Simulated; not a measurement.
# Li3ZrN2: properties of a relaxed candidate

The task, for Li3ZrN2: compute bands, density of states and charges.

Computed with an electronic-structure code (DFT PBE, scalar-relativistic, plane waves, PAW, unless a step's input says otherwise).

1 further run of the same task is left out (set aside as unsound or not needed). Runs told in other sessions of the task aren't counted.

## Step 1: The structure to begin with

Symmetry: P-6m2, No. 187, hexagonal system. The conventional cell has a = 3.445 Å, b = 3.445 Å, c = 8.415 Å, α = 90.00°, β = 90.00°, γ = 120.00°. Li (site symmetry 3m) is surrounded by 3 N at 1.99 Å and 1 Li at 2.18 Å. Around Li (site symmetry -6m2) lie 2 Li at 2.18 Å. Zr (site symmetry -6m2) has 2 N at 2.03 Å in its first shell of neighbours. N (site symmetry 3m) has 3 Li at 1.99 Å and 1 Zr at 2.03 Å in its first shell of neighbours.

As a file:

```cif
data_structure
_symmetry_space_group_name_H-M 'P-6m2'
_symmetry_Int_Tables_number 187
_cell_length_a 3.4447
_cell_length_b 3.4447
_cell_length_c 8.4154
_cell_angle_alpha 90.000
_cell_angle_beta 90.000
_cell_angle_gamma 120.000
_cell_volume 86.48
loop_
_atom_site_label
_atom_site_type_symbol
_atom_site_symmetry_multiplicity
_atom_site_Wyckoff_symbol
_atom_site_fract_x
_atom_site_fract_y
_atom_site_fract_z
_atom_site_occupancy
Li1 Li 2 i 0.66667 0.33333 0.75904 1
Li2 Li 1 f 0.66667 0.33333 0.50000 1
Zr1 Zr 1 c 0.33333 0.66667 0.00000 1
N1 N 2 h 0.33333 0.66667 0.24149 1
```

It is the end of an earlier relaxation with the same method, from a generated guess; it needn't be the stable form of this composition. At a tolerance of 0.05 Å it has space group P-6m2 (No. 187); it has 14.41 Å³/atom, an uncorrected energy of +0.04 eV/atom over the elements.

## Step 2: Bands, states and charges

Input file input.yaml:

```yaml
crystal:
  lattice:
    - [3.4446626685, 0.0, 0.0]
    - [-1.7223313342, 2.9831653784, 0.0]
    - [0.0, 0.0, 8.4153818654]
  atoms:
    - { symbol: Li, position: [0.6666666667, 0.3333333333, 0.759040121] }
    - { symbol: Li, position: [0.6666666667, 0.3333333333, 0.240959879] }
    - { symbol: Li, position: [0.6666666667, 0.3333333333, 0.5] }
    - { symbol: Zr, position: [0.3333333333, 0.6666666667, 0.0] }
    - { symbol: "N", position: [0.3333333333, 0.6666666667, 0.2414884271] }
    - { symbol: "N", position: [0.3333333333, 0.6666666667, 0.7585115729] }
basis:
  ecutwfc: 420
kpoints:
  mp_grid: { grid: [12, 12, 6] }
  band_path:
    path:
      - [[0.0, 0.0, 0.0], [0.5, 0.0, 0.0], [0.33333333, 0.33333333, 0.0], [0.0, 0.0, 0.0], [0.0, 0.0, 0.5], [0.5, 0.0, 0.5], [0.33333333, 0.33333333, 0.5], [0.0, 0.0, 0.5]]
      - [[0.5, 0.0, 0.5], [0.5, 0.0, 0.0]]
      - [[0.33333333, 0.33333333, 0.5], [0.33333333, 0.33333333, 0.0]]
    npoints: 14
hamiltonian:
  xc: pbe
scf:
  occupations: { method: gaussian, width: 0.1 }
  n_extra_bands: 15
output:
  forces: true
  stress: true
  eigenvalues: true
  populations: true
  dos: { projected: true, de: 0.02, nscf_kmesh: { grid: [15, 15, 8] } }
  bader: true
  write_density: true
  write_potential: true
  elf: true
  volumetric_format: npy
```

Run with:

```console
> dft run input.yaml --threads 1 --pin off --max-ram 2560MiB --backend cpu --events-out ev --progress --plain --runs-dir out
```

The log of the run:

```text
Warning: RAYON_NUM_THREADS=1 ignored (pool sized by the plan → 1); use --threads N
scf.n_extra_bands = 15 over 16 filled bands (N_el = 31.0): the run solves 31 bands
Engine: dft, x86_64-unknown-linux-gnu
Pseudopotentials: kind: paw
Pseudopotential: Li, paw, valence charge 3, recommended cutoff 420 eV (normal), Li.paw
Pseudopotential: Zr, paw, valence charge 12, recommended cutoff 420 eV (normal), Zr.paw
Pseudopotential: N, paw, valence charge 5, recommended cutoff 420 eV (normal), N.paw
Functional definition: PBE
  parameter kappa = 0.804
  parameter beta = 0.06672455060314922
  exchange = pbe_x(kappa = kappa, mu = beta*pi^2/3)
  correlation = pbe_c(beta = beta)
Crystal: 6 atoms, lattice volume = 86.476 Å³
Basis set: ecut = 420 eV, 1661 PW (Γ), exchange–correlation on 48×48×120 points (8 copies of the dense FFT grid, shifted against one another)
Bands: 31, of which v1, the nominal top of the filled ones, is band 16 counted from 1 (15 counted from 0)
Symmetry: 12 space group operations
Space group: P-6m2 (ITA 187), of the structure as read, at distance tolerance 4.4e-5 Å
k-points: 76 of 864 (time reversal used)
Non-local potential: Li, projectors of the file, l = 0: 3, l = 1: 2, l = 2: 1
Non-local potential: Zr, projectors of the file, l = 0: 3, l = 1: 2, l = 2: 2, l = 3: 2
Non-local potential: N, projectors of the file, l = 0: 2, l = 1: 2, l = 2: 1
PAW form: soft (Blöchl's): semilocal exchange-correlation on the pseudo side does not see the compensation charge
PAW one-centre angular grid: Li, 110 points (default); XC on 64 Gauss nodes
PAW one-centre angular grid: Zr, 590 points (default); XC on 64 Gauss nodes
PAW one-centre angular grid: N, 110 points (default); XC on 64 Gauss nodes
Initial density: superposition of atomic densities (neutral atoms: chi_scale 0, normalization atom), corrected by the library's trained network
Initial wavefunctions: pseudopotential atomic-orbital guess
Functional: x = pbe(κ = 0.804, μ = 0.2195149727645171), c = pbe(β = 0.06672455060314922)
SCF iter   1: F=—  HF=-5565.705190 eV  |F-HF|=—  |Δ(HF+E_count)|=         —  Δρ=7.72e-3  dr2=6.87e-2  ethr=1.77e-3  ⟨swp⟩=5.1  Hψ=10793  notcnv=0  defer=185
preconditioner: auto → LDOS  [metal: Δε(μ)=0.005 eV  Ē_g=11.251 eV  σ=0.100 eV  W_gap=0.03  n_scr=24 (ndim 8)  ℏωp=16.5 eV  f_vac=0.026  D(μ)=4.43/eV (n_scr^D=38)  β→1.0]
SCF iter   2: F=—  HF=-5565.699563 eV  |F-HF|=—  |Δ(HF+E_count)|=   5.63e-3  Δρ=2.47e-3  dr2=1.25e-2  ethr=2.22e-4  ⟨swp⟩=2.9  Hψ=4066  notcnv=0  defer=445
SCF iter   3: F=—  HF=-5565.699135 eV  |F-HF|=—  |Δ(HF+E_count)|=   4.28e-4  Δρ=6.58e-4  dr2=4.17e-4  ethr=4.03e-5  ⟨swp⟩=2.0  Hψ=2155  notcnv=0  defer=445
SCF iter   4: F=—  HF=-5565.699166 eV  |F-HF|=—  |Δ(HF+E_count)|=   3.12e-5  Δρ=3.17e-4  dr2=5.90e-5  ethr=1.35e-6  ⟨swp⟩=2.1  Hψ=2455  notcnv=0  defer=445
SCF iter   5: F=—  HF=-5565.699339 eV  |F-HF|=—  |Δ(HF+E_count)|=   1.72e-4  Δρ=5.50e-5  dr2=2.68e-6  ethr=1.90e-7  ⟨swp⟩=2.0  Hψ=2351  notcnv=0  defer=445
SCF iter   6: F=—  HF=-5565.699340 eV  |F-HF|=—  |Δ(HF+E_count)|=   1.22e-6  Δρ=1.34e-5  dr2=1.63e-7  ethr=8.65e-9  ⟨swp⟩=2.1  Hψ=2604  notcnv=0  defer=445
SCF iter   7: F=-5565.699340 eV  HF=-5565.699340 eV  |F-HF|=5.58e-10  |Δ(HF+E_count)|=   1.87e-8  Δρ=4.31e-6  dr2=1.18e-8  ethr=3.23e-10  ⟨swp⟩=12.4  Hψ=14534  notcnv=0
SCF 1 converged in 7 iterations: F = -5565.699340 eV  dr2 = 1.18e-8
NSCF: frozen V_eff on 129 k-points
NSCF: frozen V_eff on 135 k-points
SCF converged after 7 iterations
Free energy (F): -5565.699340 eV
Harris-Foulkes:  -5565.699340 eV  (|F-HF|=5.58e-10)
Internal energy: -5565.676064 eV  (E = F + TS)
E sigma→0 (E₀):  -5565.687702 eV
Entropy (-TS):   -0.023276 eV (-3.879 meV/atom)
Fermi energy:    4.901613 eV
--- Per-component energies (eV) ---
  E_band       = -437.019610
  E_kinetic    = 654.578007
  E_local      = -2170.838573  (includes V_loc(G=0)·N_el)
  E_nonlocal   = 72.282970
  E_hartree    = 772.411910
  E_xc         = -312.672521
  E_vxc        = -383.180982  (∫ρ·V_xc dr)
  E_paw        = -3270.073306  (= ΣΔE_a)
  E_vpaw       = -154.687250  (= ΣTr[D̂ρ^β])
  E_aug_tail   = 0.000271  (compensation charges beyond the density's cutoff)
  E_ewald      = -1311.364822
  E_smearing   = -0.023276  (= −TS)
  E_closure    = -0.000000  (closes the sum)
  Σ components = -5565.699340   (vs F -5565.699340, Δ=0.00e0)
--- Forces (eV/Å), atoms counted from 1 ---
  atom   1  Li     0.00000000    -0.00000000     0.00005332
  atom   2  Li    -0.00000000    -0.00000000    -0.00005332
  atom   3  Li     0.00000000     0.00000000     0.00000000
  atom   4  Zr    -0.00000000     0.00000000     0.00000000
  atom   5  N     -0.00000000     0.00000000    -0.00048234
  atom   6  N     -0.00000000     0.00000000     0.00048234
  max |Σ_I F_I| component: 1.62e-16 eV/Å
--- Stress (GPa, compression-positive) ---
        0.001525      -0.000000       0.000000
       -0.000000       0.001525       0.000000
        0.000000       0.000000       0.006705
  P = ⅓ Tr σ = 0.0033 GPa (0.033 kbar)
--- Band table (eV; the first three rows and the last of 76) ---
  k-point 0: bands = ["-43.1619", "-42.5340", "-38.8088", "-38.8064", "-21.2839", "-21.1564", "-21.1564", "-7.4678", "-6.4987", "1.5486", "2.2199", "4.1171", "4.2229", "4.2229", "5.0198", "5.0198", "6.4675", "6.4675", "6.9821", "9.7915", "10.1575", "10.1575", "11.4952", "14.7194", "15.0668", "15.0668", "15.6387", "16.2340", "16.2340", "16.7796", "18.5013"]
  k-point 1: bands = ["-43.1619", "-42.5340", "-38.8086", "-38.8066", "-21.2839", "-21.1564", "-21.1564", "-7.4622", "-6.5076", "1.6255", "2.2418", "3.8835", "4.2195", "4.2195", "5.0253", "5.0253", "6.4676", "6.4676", "7.1860", "9.8391", "10.1498", "10.1498", "11.3425", "14.8620", "15.0057", "15.0057", "15.6406", "16.4145", "16.4145", "16.7383", "18.3760"]
  k-point 2: bands = ["-43.1619", "-42.5340", "-38.8082", "-38.8070", "-21.2839", "-21.1564", "-21.1564", "-7.4509", "-6.5258", "1.7911", "2.3413", "3.3974", "4.2129", "4.2129", "5.0356", "5.0356", "6.4678", "6.4678", "7.5525", "9.9969", "10.1344", "10.1344", "10.9759", "14.9093", "14.9093", "15.1924", "15.6964", "16.5168", "16.8525", "16.8525", "17.8264"]
  k-point 75: bands = ["-43.1169", "-42.5313", "-38.8025", "-38.8011", "-21.4229", "-21.4192", "-21.2221", "-7.1555", "-6.2406", "2.0228", "2.7872", "2.9315", "3.0795", "3.6840", "4.7026", "5.6966", "6.1357", "7.7226", "7.8433", "10.0324", "10.4644", "10.6133", "11.1442", "11.6702", "13.2177", "13.5667", "14.8981", "15.9298", "16.5331", "17.1349", "17.7073"]
--- Löwdin populations: 6 sites ---
  site symbol       q [e]
     0     Li      2.3774
     1     Li      2.3774
     2     Li      2.3613
     3     Zr     11.5475
     4      N      6.0135
     5      N      6.0135
  spilling = 0.009979 (of n_electrons = 31.000000)
--- Bader charges: 6 sites ---
  site symbol  charge [e]  shift [e]
     0     Li      0.8305     0.0009
     1     Li      0.8305     0.0009
     2     Li      0.8709     0.0002
     3     Zr      0.9683     0.0012
     4      N     -1.7501     0.0016
     5      N     -1.7501     0.0016
  estimated error of the sums over rays = 5.8e-4 e
```

It took 3.6 min on 1 thread of Intel Xeon at 2.50GHz (Skylake/Cascade Lake), shared host; peak memory 0.54 GiB.

By site:

| atom | Löwdin electrons | Bader charge (e) | Bader volume (Å³) |
| --- | --- | --- | --- |
| Li1 | 2.38 | +0.83 | 3.2 |
| Li2 | 2.38 | +0.83 | 3.2 |
| Li3 | 2.36 | +0.87 | 5.9 |
| Zr4 | 11.55 | +0.97 | 21.7 |
| N5 | 6.01 | -1.75 | 26.2 |
| N6 | 6.01 | -1.75 | 26.2 |

The Löwdin counts miss 0.31 of the 31 electrons, which the atomic orbitals do not span, so they are no charges.

From bands.tsv, the levels nearest the Fermi level at the path's corners, in eV from the Fermi level:

| point | band 12 | band 13 | band 14 | band 15 | band 16 | band 17 | band 18 | band 19 |
| --- | --- | --- | --- | --- | --- | --- | --- | --- |
| Γ | -0.79 | -0.68 | -0.68 | 0.12 | 0.12 | 1.57 | 1.57 | 2.08 |
| M | -2.07 | -1.38 | -1.11 | -0.59 | 0.23 | 2.47 | 2.60 | 3.76 |
| K | -2.13 | -1.96 | -1.24 | 0.37 | 0.78 | 1.17 | 3.04 | 3.70 |
| Γ | -0.79 | -0.68 | -0.68 | 0.12 | 0.12 | 1.57 | 1.57 | 2.08 |
| A | -1.83 | -0.69 | -0.69 | 0.14 | 0.14 | 1.57 | 1.57 | 2.82 |
| L | -1.90 | -1.41 | -1.11 | -0.55 | -0.43 | 1.98 | 2.89 | 4.37 |
| H | -1.97 | -1.82 | -1.22 | -0.20 | 0.80 | 1.23 | 2.82 | 2.94 |
| A | -1.83 | -0.69 | -0.69 | 0.14 | 0.14 | 1.57 | 1.57 | 2.82 |
| L | -1.90 | -1.41 | -1.11 | -0.55 | -0.43 | 1.98 | 2.89 | 4.37 |
| M | -2.07 | -1.38 | -1.11 | -0.59 | 0.23 | 2.47 | 2.60 | 3.76 |
| H | -1.97 | -1.82 | -1.22 | -0.20 | 0.80 | 1.23 | 2.82 | 2.94 |
| K | -2.13 | -1.96 | -1.24 | 0.37 | 0.78 | 1.17 | 3.04 | 3.70 |

Counts of states by energy window (eV from the Fermi level), total and by projection:

```csv
from,to,total,Li 2s,Zr 4d,N 2p
-3,-2,4.25,0.33,0.87,2.62
-2,-1,4.46,0.27,1.08,2.75
-1,0,4.24,0.13,0.69,3.10
0,1,1.47,0.02,0.67,0.65
1,2,1.37,0.07,0.94,0.11
2,3,2.45,0.58,0.97,0.44
3,4,2.03,0.29,0.85,0.38
4,5,2.79,0.15,1.72,0.51
5,6,1.97,0.49,0.57,0.17
```

Below -3 eV lie 18 or so more states.

Density in a lattice plane of the grid's cell (edges 3.44 and 8.42 Å, at 0.667 of the third edge), which holds Zr and N.

Values in e/Å³, 12 rows by 6 columns:
```
0.16 0.96 2.38 0.96 0.16 0.10
0.17 0.71 1.61 0.72 0.17 0.08
0.21 1.63 3.48 1.63 0.21 0.07
0.10 0.38 0.79 0.38 0.10 0.04
0.04 0.06 0.08 0.06 0.04 0.03
0.03 0.03 0.03 0.03 0.03 0.02
0.04 0.06 0.08 0.06 0.04 0.03
0.10 0.38 0.79 0.38 0.10 0.04
0.21 1.63 3.48 1.63 0.21 0.07
0.17 0.71 1.61 0.72 0.17 0.08
0.16 0.96 2.38 0.96 0.16 0.10
0.29 3.29 2.70 3.30 0.29 0.13
```
Columns run along the first of these edges and rows up along the second, over one cell in 6 and 12 even steps from the bottom left corner. Atoms in the plane (fractional): Zr at (0.33, 0.00), N at (0.33, 0.24), N at (0.33, 0.76).

ELF in the same plane.

Ten even steps from '0' (0.01) to '9' (0.83):
```
1698894132
1146531122
4566665312
6996798401
6982499400
5999998301
4789986301
3566654211
1233322000
0111111000
1233322000
3566654211
4789986301
5999998301
6982499400
6996798401
4566665312
1146531122
1698894132
2881396232
```
Columns run along the first of these edges and rows up along the second, over one cell in 10 and 20 even steps from the bottom left corner. Atoms in the plane (fractional): Zr at (0.33, 0.00), N at (0.33, 0.24), N at (0.33, 0.76).

Both are smooth fields of the valence electrons: close to the nuclei they are not physical.

Maxima of ELF outside the ion cores: 0.85 on the N–Li line, 0.7 Å from N; 0.77 between the atoms, 2.0 Å from Zr.

## Step 3: A run with other settings

Input file input.yaml:

```yaml
crystal:
  lattice:
    - [3.4446626685, 0.0, 0.0]
    - [-1.7223313342, 2.9831653784, 0.0]
    - [0.0, 0.0, 8.4153818654]
  atoms:
    - { symbol: Li, position: [0.6666666667, 0.3333333333, 0.759040121] }
    - { symbol: Li, position: [0.6666666667, 0.3333333333, 0.240959879] }
    - { symbol: Li, position: [0.6666666667, 0.3333333333, 0.5] }
    - { symbol: Zr, position: [0.3333333333, 0.6666666667, 0.0] }
    - { symbol: "N", position: [0.3333333333, 0.6666666667, 0.2414884271] }
    - { symbol: "N", position: [0.3333333333, 0.6666666667, 0.7585115729] }
basis:
  ecutwfc: 420
kpoints:
  mp_grid: { grid: [12, 12, 6] }
hamiltonian:
  xc: pbe
scf:
  occupations: { method: gaussian, width: 0.1 }
  initial_density: { chi_scale: 0.1 }
  convergence: { dr2_threshold: 0.0001 }
output:
  forces: true
  eigenvalues: true
  stress: true
```

Run with:

```console
> dft run input.yaml --threads 1 --pin off --max-ram 2560MiB --backend cpu --events-out ev --progress --plain --runs-dir out
```

The log of the run, cut to the lines that bear on the results:

```text
Warning: scf.convergence.dr2_threshold = 1e-4 eV is looser than this run's default, which is 1e-7 eV or tighter. The error in the forces grows as the threshold's square root, so leave the key out unless less accurate forces are enough
Warning: output.stress: scf.convergence.dr2_threshold = 1e-4 eV is looser than the 6e-10 eV advised for a printed stress (1e-10 eV for each atom of the cell: 6). What an SCF threshold leaves in a stress goes as its square root, and in the free energy as the threshold itself, and one [...]
Warning: RAYON_NUM_THREADS=1 ignored (pool sized by the plan → 1); use --threads N
[...]
[... 5 set-up lines as earlier in the session ...]
[...]
Crystal: 6 atoms, lattice volume = 86.476 Å³
Basis set: ecut = 420 eV, 1661 PW (Γ), exchange–correlation on 48×48×120 points (8 copies of the dense FFT grid, shifted against one another)
[...]
[... 2 set-up lines as earlier in the session ...]
k-points: 76 of 864 (time reversal used)
[...]
SCF iter   1: F=—  HF=-5567.742375 eV  |F-HF|=—  |Δ(HF+E_count)|=         —  Δρ=4.68e-2  dr2=9.88e0  ethr=3.10e-3  ⟨swp⟩=5.6  Hψ=7772  notcnv=0
[...]
SCF iter   8: F=-5565.699340 eV  HF=-5565.699339 eV  |F-HF|=8.91e-7  |Δ(HF+E_count)|=   1.71e-5  Δρ=3.22e-5  dr2=1.17e-6  ethr=4.25e-8  ⟨swp⟩=9.1  Hψ=6943  notcnv=0
[...]
SCF converged after 8 iterations
Free energy (F): -5565.699340 eV
[...]
E sigma→0 (E₀):  -5565.687703 eV
Entropy (-TS):   -0.023274 eV (-3.879 meV/atom)
Fermi energy:    4.901548 eV
[...]
--- Forces (eV/Å), atoms counted from 1 ---
  atom   1  Li     0.00000000    -0.00000000     0.00008986
  atom   2  Li    -0.00000000    -0.00000000    -0.00008986
  atom   3  Li     0.00000000     0.00000000     0.00000000
  atom   4  Zr    -0.00000000     0.00000000     0.00000000
  atom   5  N      0.00000000    -0.00000000    -0.00048673
  atom   6  N      0.00000000    -0.00000000     0.00048673
[...]
--- Stress (GPa, compression-positive) ---
        0.001863      -0.000000       0.000000
        0.000000       0.001863       0.000000
        0.000000       0.000000       0.004644
  P = ⅓ Tr σ = 0.0028 GPa (0.028 kbar)
--- Band table (eV; the first three rows and the last of 76) ---
[... band rows left out ...]
[...]
```

It took 28 s on 1 thread of Intel Xeon at 2.50GHz (Skylake/Cascade Lake), shared host; peak memory 0.4 GiB.

## Step 4: A look at that input

The run converged and reported no error, with warnings (force scf threshold loose, stress scf threshold loose). Its log warns: «scf.convergence.dr2_threshold = 1e-4 eV is looser than this run's default, which is 1e-7 eV or tighter. The error in the forces grows as the threshold's square root ...»

In the input, scf.convergence.dr2_threshold is 0.0001. The tolerance lets an unconverged density pass as converged.

The way back: delete scf.convergence.dr2_threshold (the default then holds).

| run | ending | energy change | pressure (GPa) | gap (eV) | force (eV/Å) | cycles | time |
| --- | --- | --- | --- | --- | --- | --- | --- |
| step 2 | converged | 0 | 0.0 | 0.00 | 0.00 | 7 | 3.6 min |
| altered | converged | 0.0 meV/atom | 0.0 | 0.00 | 0.00 | 8 | 28 s |

With the changed start and convergence setting the energy agrees within 0.5 meV/atom.

## Step 5: Results

| quantity | value |
| --- | --- |
| gap | none (metal) |
| states at the Fermi level | 3.70 per eV per cell |
| Bader charges | Li +0.83 to +0.87, Zr +0.97, N -1.75 e |

There is no gap at this level. Of the projected weight within 0.25 eV of the Fermi level, the largest part is N 2p (78 %). Bader charges reach 1.8 e, so charge transfer in this metal is strong. The final runs have no spin polarisation, so a magnetic state may lie lower.
